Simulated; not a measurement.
# TlI: a single-point run

Aim: a sound single-point run of TlI. The structure is shown as the input types it.

Method: density functional or hybrid calculation with the settings of its input, plane waves (as first typed).

4 further runs of the same task are left out: 1 for a known fault of the program, 3 that didn't finish.

## Step 1: The system as given

The structure is cubic, space group Pm-3m (No. 221). Conventional cell: a = 4.186 Å, b = 4.186 Å, c = 4.186 Å, α = 90.00°, β = 90.00°, γ = 90.00°. Tl (site symmetry m-3m) has 8 I at 3.63 Å as nearest neighbours. Around I (site symmetry m-3m) lie 8 Tl at 3.63 Å.

The input asks for a charge of +2 e on the cell.

Structure file:

```
Tl I
1.0
     4.18642    0.00000    0.00000
     0.00000    4.18642    0.00000
     0.00000    0.00000    4.18642
Tl I
1 1
Direct
  0.00000 0.00000 0.00000
  0.50000 0.50000 0.50000
```

## Step 2: Running it

Contents of input.yaml:

```yaml
crystal:
  lattice:
    - [4.1864248479, 0.0, 0.0]
    - [0.0, 4.1864248479, 0.0]
    - [0.0, 0.0, 4.1864248479]
  atoms:
    - { symbol: Tl, position: [0.0, 0.0, 0.0] }
    - { symbol: I, position: [0.5, 0.5, 0.5] }
kpoints:
  mp_grid: { grid: [4, 4, 4] }
hamiltonian:
  xc: pbe
scf:
  occupations: { method: fixed }
  n_extra_bands: 4
  max_iter: 64
output:
  forces: true
  stress: true
  eigenvalues: true
total_charge: 2
```

The run is started by

```
$ dft run input.yaml --threads 4 --pin off --max-ram 3686MiB --backend cpu --events-out ev --progress --plain --runs-dir out
```

What happens when this is run?

The run converged and reported no error, with warnings (band overlap at count, metallic iterate, unresolved pair at count). Its log warns: «a fill by count may have filled part of one level: at k-index 9 the highest filled band, 4.072913 eV, and the lowest empty band, 4.072913 eV, stand 8.882e-16 eV apart ...»

The suspect setting: total_charge is 2. The typed charge changes the electron count, so this is no longer the system that was meant.

The test: delete total_charge (the default then holds).

Of two timed runs behind this (inputs of 2 atoms), the shorter needed 0.44 s of wall time and the longer 0.75 s, on 4 threads (processor not recorded). Among them: PBE single point, 0.44 s. The program was a development build.
